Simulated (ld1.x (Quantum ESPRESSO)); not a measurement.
# Pseudopotential generation for Hg: TM, PBEsol, part 2 of 2

Do these settings give a usable potential? It is generated, then checked for transferability, scattering, ghosts and hardness.

ld1.x (Quantum ESPRESSO) 7.5; PBEsol, scalar-relativistic. The steps go on from the part before.

### 3 Testing the new file in other configurations

Hg.test.in reads:

```
 &input
   title='Hg', zed=80., rel=1, dft='PBESOL', iswitch=2,
   config='[Xe] 4f14 5d10 6s2 6p0'
 /
 &test
   file_pseudo='Hg.UPF', nconf=8,
   configts(1)='4f14 5d10 6s2 6p0',
   configts(2)='4f14 5d10 6s1 6p0',
   configts(3)='4f14 5d10 6s0 6p0',
   configts(4)='4f14 5d9 6s0 6p0',
   configts(5)='4f13 5d10 6s2 6p0',
   configts(6)='4f14 5d8 6s0 6p0',
   configts(7)='4f14 5d9 6s2 6p1',
   configts(8)='4f14 5d10 6s1 6p1'
 /
```

The run is started by

```bash
$ ld1.x < Hg.test.in > Hg.test.out
```

Hg.test.out, the pseudopotential blocks, each with the warnings that came before it:

```text
     Warning: n=4, l=3 expected 0 nodes, found 1
     ---------------------- Testing the pseudopotential ----------------------

     Hg
     scalar relativistic calculation

     atomic number is 80.00   valence charge is 26.00
     dft =PBESOL   lsd =0 sic =0 latt =0  beta=0.20 tr2=1.0E-14
     mesh =1279 r(mesh) =  98.78773 xmin = -7.00 dx = 0.01250

     n l     nl             e AE (Ry)        e PS (Ry)    De AE-PS (Ry)
     4 3     4F   1(14.00)       -7.05281       -7.05285        0.00004
     3 2     5D   1(10.00)       -0.72611       -0.72611        0.00000
     1 0     6S   1( 2.00)       -0.50464       -0.50464        0.00000
     2 1     6P   1( 0.00)       -0.07281       -0.07281        0.00000

     eps = 1.0E-16  iter =  6

     Etot =  -39234.697965 Ry,  -19617.348983 Ha, -533815.260291 eV
     Etotps =  -905.276213 Ry,    -452.638107 Ha,  -12316.910346 eV

     Ekin =    1099.885365 Ry,     549.942682 Ha,   14964.702742 eV
     Encl =   -1202.350879 Ry,    -601.175440 Ha,  -16358.817092 eV
     Ehrt =     658.102054 Ry,     329.051027 Ha,    8953.934586 eV
     Ecxc =    -242.469588 Ry,    -121.234794 Ha,   -3298.966801 eV
     (Ecc =    -148.511248 Ry,     -74.255624 Ha,   -2020.598469 eV)
     Epseu=   -1218.443164 Ry,    -609.221582 Ha,  -16577.763782 eV

     ---------------------- End of pseudopotential test ----------------------

     ---------------------- Testing the pseudopotential ----------------------

     Hg
     scalar relativistic calculation

     atomic number is 80.00   valence charge is 26.00
     dft =PBESOL   lsd =0 sic =0 latt =0  beta=0.20 tr2=1.0E-14
     mesh =1279 r(mesh) =  98.78773 xmin = -7.00 dx = 0.01250

     n l     nl             e AE (Ry)        e PS (Ry)    De AE-PS (Ry)
     4 3     4F   1(14.00)       -7.71847       -7.70295       -0.01552  !
     3 2     5D   1(10.00)       -1.38732       -1.38690       -0.00042
     1 0     6S   1( 1.00)       -1.08493       -1.08668        0.00175
     2 1     6P   1( 0.00)       -0.54270       -0.54391        0.00121

     eps = 9.8E-15  iter =  9

     Etot =  -39233.908605 Ry,  -19616.954302 Ha, -533804.520493 eV
     Etotps =  -904.485842 Ry,    -452.242921 Ha,  -12306.156802 eV
     dEtot_ae =       0.789361 Ry
     dEtot_ps =       0.790371 Ry,   Delta E=      -0.001010 Ry

     Ekin =    1100.439824 Ry,     550.219912 Ha,   14972.246544 eV
     Encl =   -1185.051039 Ry,    -592.525520 Ha,  -16123.440772 eV
     Ehrt =     641.360450 Ry,     320.680225 Ha,    8726.153463 eV
     Ecxc =    -242.011744 Ry,    -121.005872 Ha,   -3292.737522 eV
     (Ecc =    -148.511248 Ry,     -74.255624 Ha,   -2020.598469 eV)
     Epseu=   -1219.223333 Ry,    -609.611666 Ha,  -16588.378516 eV

     ---------------------- End of pseudopotential test ----------------------

     ---------------------- Testing the pseudopotential ----------------------

     Hg
     scalar relativistic calculation

     atomic number is 80.00   valence charge is 26.00
     dft =PBESOL   lsd =0 sic =0 latt =0  beta=0.20 tr2=1.0E-14
     mesh =1279 r(mesh) =  98.78773 xmin = -7.00 dx = 0.01250

     n l     nl             e AE (Ry)        e PS (Ry)    De AE-PS (Ry)
     4 3     4F   1(14.00)       -8.46232       -8.43246       -0.02987  !
     3 2     5D   1(10.00)       -2.11751       -2.11972        0.00221
     1 0     6S   1( 0.00)       -1.71682       -1.72290        0.00608  !
     2 1     6P   1( 0.00)       -1.08311       -1.08828        0.00517  !

     eps = 4.7E-15  iter =  9

     Etot =  -39232.511818 Ry,  -19616.255909 Ha, -533785.516241 eV
     Etotps =  -903.084946 Ry,    -451.542473 Ha,  -12287.096643 eV
     dEtot_ae =       2.186147 Ry
     dEtot_ps =       2.191267 Ry,   Delta E=      -0.005119 Ry

     Ekin =    1101.044280 Ry,     550.522140 Ha,   14980.470585 eV
     Encl =   -1165.808922 Ry,    -582.904461 Ha,  -15861.638436 eV
     Ehrt =     623.329403 Ry,     311.664701 Ha,    8480.828571 eV
     Ecxc =    -241.503399 Ry,    -120.751699 Ha,   -3285.821131 eV
     (Ecc =    -148.511248 Ry,     -74.255624 Ha,   -2020.598469 eV)
     Epseu=   -1220.146308 Ry,    -610.073154 Ha,  -16600.936232 eV

     ---------------------- End of pseudopotential test ----------------------

     ---------------------- Testing the pseudopotential ----------------------

     Hg
     scalar relativistic calculation

     atomic number is 80.00   valence charge is 26.00
     dft =PBESOL   lsd =0 sic =0 latt =0  beta=0.20 tr2=1.0E-14
     mesh =1279 r(mesh) =  98.78773 xmin = -7.00 dx = 0.01250

     n l     nl             e AE (Ry)        e PS (Ry)    De AE-PS (Ry)
     4 3     4F   1(14.00)       -9.58562       -9.63143        0.04581  !
     3 2     5D   1( 9.00)       -3.12409       -3.15374        0.02965  !
     1 0     6S   1( 0.00)       -2.50885       -2.52405        0.01520  !
     2 1     6P   1( 0.00)       -1.76025       -1.77036        0.01010  !

     eps = 3.8E-15  iter = 10

     Etot =  -39229.898640 Ry,  -19614.949320 Ha, -533749.962143 eV
     Etotps =  -900.455869 Ry,    -450.227935 Ha,  -12251.326225 eV
     dEtot_ae =       4.799325 Ry
     dEtot_ps =       4.820344 Ry,   Delta E=      -0.021019 Ry

     Ekin =    1098.499223 Ry,     549.249611 Ha,   14945.843319 eV
     Encl =   -1137.916085 Ry,    -568.958043 Ha,  -15482.137057 eV
     Ehrt =     596.458250 Ry,     298.229125 Ha,    8115.227911 eV
     Ecxc =    -240.291625 Ry,    -120.145812 Ha,   -3269.334110 eV
     (Ecc =    -148.511248 Ry,     -74.255624 Ha,   -2020.598469 eV)
     Epseu=   -1217.205631 Ry,    -608.602816 Ha,  -16560.926289 eV

     ---------------------- End of pseudopotential test ----------------------

     ---------------------- Testing the pseudopotential ----------------------

     Hg
     scalar relativistic calculation

     atomic number is 80.00   valence charge is 26.00
     dft =PBESOL   lsd =0 sic =0 latt =0  beta=0.20 tr2=1.0E-14
     mesh =1279 r(mesh) =  98.78773 xmin = -7.00 dx = 0.01250

     n l     nl             e AE (Ry)        e PS (Ry)    De AE-PS (Ry)
     4 3     4F   1(13.00)       -8.89514       -9.34020        0.44506  !
     3 2     5D   1(10.00)       -1.68125       -1.74191        0.06066  !
     1 0     6S   1( 2.00)       -1.18638       -1.17468       -0.01170  !
     2 1     6P   1( 0.00)       -0.59721       -0.58318       -0.01403  !

     eps = 5.4E-15  iter = 20

     Etot =  -39226.738956 Ry,  -19613.369478 Ha, -533706.972449 eV
     Etotps =  -897.097174 Ry,    -448.548587 Ha,  -12205.628854 eV
     dEtot_ae =       7.959010 Ry
     dEtot_ps =       8.179039 Ry,   Delta E=      -0.220029 Ry

     Ekin =    1042.202513 Ry,     521.101257 Ha,   14179.887565 eV
     Encl =   -1162.702631 Ry,    -581.351315 Ha,  -15819.375187 eV
     Ehrt =     615.240811 Ry,     307.620405 Ha,    8370.777668 eV
     Ecxc =    -238.564723 Ry,    -119.282361 Ha,   -3245.838408 eV
     (Ecc =    -148.511248 Ry,     -74.255624 Ha,   -2020.598469 eV)
     Epseu=   -1153.273145 Ry,    -576.636572 Ha,  -15691.080491 eV

     ---------------------- End of pseudopotential test ----------------------

     ---------------------- Testing the pseudopotential ----------------------

     Hg
     scalar relativistic calculation

     atomic number is 80.00   valence charge is 26.00
     dft =PBESOL   lsd =0 sic =0 latt =0  beta=0.20 tr2=1.0E-14
     mesh =1279 r(mesh) =  98.78773 xmin = -7.00 dx = 0.01250

     n l     nl             e AE (Ry)        e PS (Ry)    De AE-PS (Ry)
     4 3     4F   1(14.00)      -10.80918      -10.94290        0.13372  !
     3 2     5D   1( 8.00)       -4.20787       -4.27079        0.06292  !
     1 0     6S   1( 0.00)       -3.36005       -3.39439        0.03434  !
     2 1     6P   1( 0.00)       -2.50428       -2.52686        0.02258  !

     eps = 7.9E-15  iter =  9

     Etot =  -39226.239641 Ry,  -19613.119821 Ha, -533700.178931 eV
     Etotps =  -896.749826 Ry,    -448.374913 Ha,  -12200.902944 eV
     dEtot_ae =       8.458324 Ry
     dEtot_ps =       8.526387 Ry,   Delta E=      -0.068063 Ry

     Ekin =    1095.330930 Ry,     547.665465 Ha,   14902.736496 eV
     Encl =   -1107.988979 Ry,    -553.994489 Ha,  -15074.958031 eV
     Ehrt =     568.327817 Ry,     284.163908 Ha,    7732.493866 eV
     Ecxc =    -238.930510 Ry,    -119.465255 Ha,   -3250.815199 eV
     (Ecc =    -148.511248 Ry,     -74.255624 Ha,   -2020.598469 eV)
     Epseu=   -1213.489083 Ry,    -606.744542 Ha,  -16510.360076 eV

     ---------------------- End of pseudopotential test ----------------------

     ---------------------- Testing the pseudopotential ----------------------

     Hg
     scalar relativistic calculation

     atomic number is 80.00   valence charge is 26.00
     dft =PBESOL   lsd =0 sic =0 latt =0  beta=0.20 tr2=1.0E-14
     mesh =1279 r(mesh) =  98.78773 xmin = -7.00 dx = 0.01250

     n l     nl             e AE (Ry)        e PS (Ry)    De AE-PS (Ry)
     4 3     4F   1(14.00)       -7.46760       -7.53790        0.07030  !
     3 2     5D   1( 9.00)       -1.05149       -1.07078        0.01929  !
     1 0     6S   1( 2.00)       -0.68490       -0.68511        0.00021
     2 1     6P   1( 1.00)       -0.17461       -0.17281       -0.00179

     eps = 5.2E-15  iter = 15

     Etot =  -39233.932562 Ry,  -19616.966281 Ha, -533804.846444 eV
     Etotps =  -904.500819 Ry,    -452.250410 Ha,  -12306.360579 eV
     dEtot_ae =       0.765404 Ry
     dEtot_ps =       0.775394 Ry,   Delta E=      -0.009990 Ry

     Ekin =    1097.686632 Ry,     548.843316 Ha,   14934.787466 eV
     Encl =   -1192.455944 Ry,    -596.227972 Ha,  -16224.189639 eV
     Ehrt =     647.503900 Ry,     323.751950 Ha,    8809.739365 eV
     Ecxc =    -241.783553 Ry,    -120.891776 Ha,   -3289.632822 eV
     (Ecc =    -148.511248 Ry,     -74.255624 Ha,   -2020.598469 eV)
     Epseu=   -1215.451855 Ry,    -607.725928 Ha,  -16537.064948 eV

     ---------------------- End of pseudopotential test ----------------------

     ---------------------- Testing the pseudopotential ----------------------

     Hg
     scalar relativistic calculation

     atomic number is 80.00   valence charge is 26.00
     dft =PBESOL   lsd =0 sic =0 latt =0  beta=0.20 tr2=1.0E-14
     mesh =1279 r(mesh) =  98.78773 xmin = -7.00 dx = 0.01250

     n l     nl             e AE (Ry)        e PS (Ry)    De AE-PS (Ry)
     4 3     4F   1(14.00)       -7.21687       -7.21134       -0.00553  !
     3 2     5D   1(10.00)       -0.88497       -0.88598        0.00101
     1 0     6S   1( 1.00)       -0.62041       -0.62102        0.00061
     2 1     6P   1( 1.00)       -0.15185       -0.15185       -0.00000

     eps = 5.1E-15  iter = 16

     Etot =  -39234.247574 Ry,  -19617.123787 Ha, -533809.132398 eV
     Etotps =  -904.825388 Ry,    -452.412694 Ha,  -12310.776565 eV
     dEtot_ae =       0.450392 Ry
     dEtot_ps =       0.450825 Ry,   Delta E=      -0.000433 Ry

     Ekin =    1100.444032 Ry,     550.222016 Ha,   14972.303803 eV
     Encl =   -1198.124723 Ry,    -599.062362 Ha,  -16301.317307 eV
     Ehrt =     654.001524 Ry,     327.000762 Ha,    8898.144038 eV
     Ecxc =    -242.277032 Ry,    -121.138516 Ha,   -3296.346946 eV
     (Ecc =    -148.511248 Ry,     -74.255624 Ha,   -2020.598469 eV)
     Epseu=   -1218.869190 Ry,    -609.434595 Ha,  -16583.560154 eV

     ---------------------- End of pseudopotential test ----------------------
```

The tests as a table, with energies relative to 4f14 5d10 6s2 6p0.

| valence configuration | charge | ΔE all-electron (eV) | error AE − PS (meV) |
| --- | --- | --- | --- |
| 4f14 5d10 6s1 6p0 | +1 | 10.740 | -14 |
| 4f14 5d10 6s0 6p0 | +2 | 29.744 | -70 |
| 4f14 5d9 6s0 6p0 | +3 | 65.298 | -286 |
| 4f13 5d10 6s2 6p0 | +1 | 108.288 | -2994 |
| 4f14 5d8 6s0 6p0 | +4 | 115.081 | -926 |
| 4f14 5d9 6s2 6p1 | 0 | 10.414 | -136 |
| 4f14 5d10 6s1 6p1 | 0 | 6.128 | -5.9 |

### 4 Scattering by logarithmic derivatives

Taken from the files of the generation run. The phase is arctan(r·u′/u) with u = r·R, unwrapped, with energies in Ry. A pole is an energy at which the radial function vanishes at the test radius. The pseudo phase is shifted by a multiple of π to meet the all-electron one at the reference energy. Levels narrower than the energy grid can be missing from the poles. The last column is the largest difference on the grid between −1 and +1 Ry.

| channel | radius (bohr) | reference (Ry) | poles AE | poles PS | window around the reference with phases within 0.05 rad (Ry) | largest difference near zero (rad) |
| --- | --- | --- | --- | --- | --- | --- |
| s | 3.12 | -0.50 | -8.70, 0.27 | 0.26, 3.80 | -8.7 to 1.5 | 0.011 |
| p | 3.12 | -0.07 | -4.90, 1.50 | 1.43 | -4.8 to 2.6 | 0.006 |
| d | 3.12 | -0.73 | -0.63, 3.60 | -0.62, 4.52 | below 0.5 | 0.112 |
| f | 3.12 | -7.05 | 2.73 | 4.22 | below 0.5 | 0.110 |

Phases (rad) along the scan:

| E (Ry) | d AE | d PS | f AE | f PS |
| --- | --- | --- | --- | --- |
| -9.00 | 1.464 | 1.464 | 1.468 | 1.468 |
| -8.52 | 1.462 | 1.462 | 1.466 | 1.466 |
| -8.04 | 1.458 | 1.458 | 1.463 | 1.463 |
| -7.56 | 1.455 | 1.455 | 1.460 | 1.460 |
| -7.08 | 1.451 | 1.451 | 1.457 | 1.457 |
| -6.60 | 1.447 | 1.447 | 1.453 | 1.453 |
| -6.12 | 1.442 | 1.442 | 1.449 | 1.449 |
| -5.64 | 1.437 | 1.437 | 1.445 | 1.445 |
| -5.16 | 1.431 | 1.431 | 1.440 | 1.440 |
| -4.68 | 1.424 | 1.424 | 1.434 | 1.434 |
| -4.20 | 1.416 | 1.416 | 1.428 | 1.428 |
| -3.72 | 1.406 | 1.406 | 1.421 | 1.421 |
| -3.24 | 1.394 | 1.395 | 1.412 | 1.413 |
| -2.76 | 1.379 | 1.380 | 1.402 | 1.403 |
| -2.28 | 1.359 | 1.360 | 1.390 | 1.391 |
| -1.80 | 1.328 | 1.330 | 1.375 | 1.376 |
| -1.32 | 1.267 | 1.271 | 1.355 | 1.357 |
| -0.84 | 0.592 | 0.607 | 1.328 | 1.333 |
| -0.36 | -1.764 | -1.756 | 1.289 | 1.298 |
| 0.12 | -1.894 | -1.874 | 1.225 | 1.246 |
| 0.60 | -2.067 | -2.010 | 1.098 | 1.156 |
| 1.08 | -2.542 | -2.301 | 0.725 | 0.967 |
| 1.56 | -3.776 | -3.160 | -0.612 | 0.425 |
| 2.04 | -4.361 | -4.096 | -1.314 | -0.697 |
| 2.52 | -4.549 | -4.416 | -1.516 | -1.210 |
| 3.00 | -4.641 | -4.549 | -1.630 | -1.394 |
| 3.48 | -4.700 | -4.622 | -1.741 | -1.486 |
| 3.96 | -4.747 | -4.670 | -1.942 | -1.545 |
| 4.44 | -4.791 | -4.707 | -2.835 | -1.590 |
| 4.92 | -4.843 | -4.738 | -4.235 | -1.631 |

### 5 Cutoff and ghost test in a Bessel basis

A separate test, outside the generator: the pseudo-atom's Hamiltonian at the reference potential is diagonalised in spherical Bessel functions j_l(qr) that vanish at 20 bohr, with q² up to the cutoff.

Even at 400 Ry an occupied level stays 21 mRy from its reference, so no cutoffs are read. The ghost test is not conclusive.

### 6 What came out

The summary covers parts 1 to 2.

| quantity | value |
| --- | --- |
| cutoffs | not determined |
| bound ghosts | not determined |
| largest test error (AE − PS) | -2994 meV, for 4f13 5d10 6s2 6p0 |
| largest phase difference near zero energy, channels read | 0.112 rad |

The worst unpolarised test, 4f13 5d10 6s2 6p0, is off by 2994 meV on 108.3 eV; by total energies transferability rates as poor. That test lies far up in energy; among those under 40 eV, nearer to bonding, the largest error is 136 meV. Even at 400 Ry an occupied level stays 21 mRy from its reference, so no cutoffs are read. Ghosts could not be judged. Near zero energy the largest phase difference among the channels read is 0.11 rad, in the d channel. 

Timing: the run behind this needed 2 s (wall time) on one thread of Arm Neoverse V1. The machine was shared with other jobs, which can slow a run.
